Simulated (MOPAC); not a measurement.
**CH5BNPZn (SMILES PB1C[N]1[ZnH]): AM1 (COSMO dmf)**

Aim: the energy change on altering one bond length of CH5BNPZn at AM1 (COSMO dmf), from 2 runs. Input form: an ASE script.

The results are computed with MOPAC 23.2.5.

4 further runs of the same task are left out: 2 that didn't finish, 2 set aside as unsound or not needed.

## 1. Starting point

CH5BNPZn: 10 atoms, total charge 0, spin state singlet. As SMILES, `PB1C[N]1[ZnH]`. The shape comes from GFN2-xTB, which is rough for such elements, and wasn't checked as a minimum. This is one conformer, not always the lowest.

Bond lengths: P1–B2 1.876 Å, B2–C3 1.540 Å, B2–N4 1.363 Å, C3–N4 1.497 Å, N4–Zn5 1.825 Å, P1–H6 1.386 Å, P1–H7 1.387 Å, C3–H8 1.088 Å, C3–H9 1.088 Å, Zn5–H10 1.485 Å. Some angles: P1–B2–C3 154.2°, P1–B2–N4 143.4°, C3–B2–N4 61.8°, B2–C3–N4 53.3°, B2–N4–C3 64.9°, B2–N4–Zn5 168.8°, C3–N4–Zn5 126.2°, B2–P1–H6 97.1°, B2–P1–H7 96.9°, B2–C3–H8 122.6°.

## 2. The energy at AM1 (COSMO dmf)

The input, calc.py:

```python
from ase.calculators.mopac import MOPAC
from ase import Atoms

atoms = Atoms(
    ['P', 'B', 'C', 'N', 'Zn', 'H', 'H', 'H', 'H', 'H'],
    positions=[
        [-1.728900, -1.181900, -1.380840],
        [-0.493720, -0.459460, -0.167180],
        [0.201650, -0.347770, 1.202030],
        [0.631270, 0.304530, -0.075480],
        [2.113350, 1.343990, -0.308460],
        [-2.862040, -0.994540, -0.605490],
        [-1.938710, -0.024210, -2.115810],
        [-0.144320, 0.327790, 1.981140],
        [0.871920, -1.112310, 1.588240],
        [3.349500, 2.143890, -0.118160],
    ],
)
mopac = MOPAC(label="job", method="AM1", task="1SCF GRADIENTS EPS=37.2 MULLIK AUX(PRECISION=6) THREADS=1", charge=0)
atoms.calc = mopac
energy = atoms.get_potential_energy()
print("E =", round(energy, 6), "eV")
print("forces (eV/A):")
for sym, f in zip(atoms.get_chemical_symbols(), atoms.get_forces()):
    print(f"{sym:2s} {f[0]:10.5f} {f[1]:10.5f} {f[2]:10.5f}")
print("dipole (e A):", atoms.get_dipole_moment().round(4))
```

Command:

```
$ export ASE_MOPAC_COMMAND="mopac PREFIX.mop > /dev/null 2>&1"
$ python calc.py
```

The log of the run:

```text
E = 3.083836 eV
forces (eV/A):
P     0.78263    1.43914    1.38662
B    -0.02570    0.07218   -1.92499
C     0.45041    0.60579   -0.68722
N    -2.61472   -1.97151    0.69394
Zn    1.06273    0.80627   -0.31014
H     0.42531   -0.15503   -0.13075
H     0.20683   -0.40760    0.18470
H    -0.38843    0.32792    0.54230
H     0.27532   -0.63506    0.28413
H    -0.17440   -0.08209   -0.03860
dipole (e A): [-0.0687  0.6452 -0.0558]
```

The calculator wrote job.mop:

```
AM1 1SCF GRADIENTS EPS=37.2 MULLIK AUX(PRECISION=6) THREADS=1 DISP RELSCF=0.0001 
Title: ASE calculation

 P  -1.7289 1 -1.1819 1 -1.38084 1
 B  -0.49372 1 -0.45946 1 -0.16718 1
 C  0.20165 1 -0.34777 1 1.20203 1
 N  0.63127 1 0.30453 1 -0.07548 1
 Zn 2.11335 1 1.34399 1 -0.30846 1
 H  -2.86204 1 -0.99454 1 -0.60549 1
 H  -1.93871 1 -0.02421 1 -2.11581 1
 H  -0.14432 1 0.32779 1 1.98114 1
 H  0.87192 1 -1.11231 1 1.58824 1
 H  3.3495 1 2.14389 1 -0.11816 1
```

It took 0.3 s on 1 thread of Arm Neoverse N1, shared host.

## 3. The distorted shape, same level

The input, calc.py:

```python
from ase.calculators.mopac import MOPAC
from ase import Atoms

mol = Atoms(
    ['P', 'B', 'C', 'N', 'Zn', 'H', 'H', 'H', 'H', 'H'],
    positions=[
        [-2.063760, -0.799944, -1.573786],
        [-0.828580, -0.077504, -0.360126],
        [-0.133210, 0.034186, 1.009084],
        [0.296410, 0.686486, -0.268426],
        [1.778490, 1.725946, -0.501406],
        [-3.196900, -0.612584, -0.798436],
        [-2.273570, 0.357746, -2.308756],
        [-0.479180, 0.709746, 1.788194],
        [0.871920, -1.112310, 1.588240],
        [3.014640, 2.525846, -0.311106],
    ],
)
calc = MOPAC(label="job", method="AM1", task="1SCF GRADIENTS EPS=37.2 MULLIK AUX(PRECISION=6) THREADS=1")
mol.calc = calc
energy = mol.get_potential_energy()
print("E =", round(energy, 6), "eV")
print("forces (eV/A):")
for sym, f in zip(mol.get_chemical_symbols(), mol.get_forces()):
    print(f"{sym:2s} {f[0]:10.5f} {f[1]:10.5f} {f[2]:10.5f}")
print("heat of formation (kcal/mol): %.4f" % (calc.get_final_heat_of_formation() / 0.0433641153))
```

Command:

```
$ export ASE_MOPAC_COMMAND="mopac PREFIX.mop > /dev/null 2>&1"
$ python calc.py
```

The log of the run:

```text
E = 5.318917 eV
forces (eV/A):
P     0.78228    1.42564    1.36702
B     0.10551   -0.30614   -1.61421
C     3.44998   -2.60384    0.39463
N    -2.45855   -2.47188    1.59956
Zn    1.06082    0.80759   -0.29897
H     0.42345   -0.15371   -0.12808
H     0.20585   -0.40550    0.18303
H     0.17873   -0.28027    0.64574
H    -3.57374    4.07326   -2.11470
H    -0.17432   -0.08515   -0.03401
heat of formation (kcal/mol): 122.6571
```

The calculator wrote job.mop:

```
AM1 1SCF GRADIENTS EPS=37.2 MULLIK AUX(PRECISION=6) THREADS=1 DISP RELSCF=0.0001 
Title: ASE calculation

 P  -2.06376 1 -0.799944 1 -1.573786 1
 B  -0.82858 1 -0.077504 1 -0.360126 1
 C  -0.13321 1 0.034186 1 1.009084 1
 N  0.29641 1 0.686486 1 -0.268426 1
 Zn 1.77849 1 1.725946 1 -0.501406 1
 H  -3.1969 1 -0.612584 1 -0.798436 1
 H  -2.27357 1 0.357746 1 -2.308756 1
 H  -0.47918 1 0.709746 1 1.788194 1
 H  0.87192 1 -1.11231 1 1.58824 1
 H  3.01464 1 2.525846 1 -0.311106 1
```

Run time: 0.3 s. Hardware: 1 thread of Arm Neoverse N1, shared host.

## 4. Results

At AM1 (COSMO dmf):

| quantity | value |
| --- | --- |
| first shape: total energy | -23.14019 Eh |
| first shape: dipole moment | 3.13 D |
| first shape: HOMO energy | -9.75 eV |
| first shape: LUMO energy | 0.43 eV |
| first shape: HOMO–LUMO gap | 10.17 eV |
| first shape: heat of formation at this unrelaxed shape | 71.1 kcal/mol |
| first shape: largest force on an atom | 3.347 eV/Å |
| distorted shape: total energy | -23.05805 Eh |
| distorted shape: dipole moment | 3.54 D |
| distorted shape: HOMO energy | -9.32 eV |
| distorted shape: LUMO energy | 0.39 eV |
| distorted shape: HOMO–LUMO gap | 9.72 eV |
| distorted shape: heat of formation at this unrelaxed shape | 122.7 kcal/mol |
| distorted shape: largest force on an atom | 5.817 eV/Å |
| energy change with the C3–H9 bond stretched from 1.088 to 1.631 Å | 2.235 eV |

In words: With the C3–H9 bond stretched from 1.088 to 1.631 Å the energy rises by 2.24 eV (52 kcal/mol). The first shape isn't relaxed at this level, so the change isn't measured from a minimum. The largest force (first shape) is 3.35 eV/Å: the shape isn't a stationary point for this species at this level. Mulliken charges (first shape) run from -0.70 on N4 to +0.93 on Zn5. Mulliken charges (distorted shape) run from -0.69 on N4 to +0.93 on Zn5.
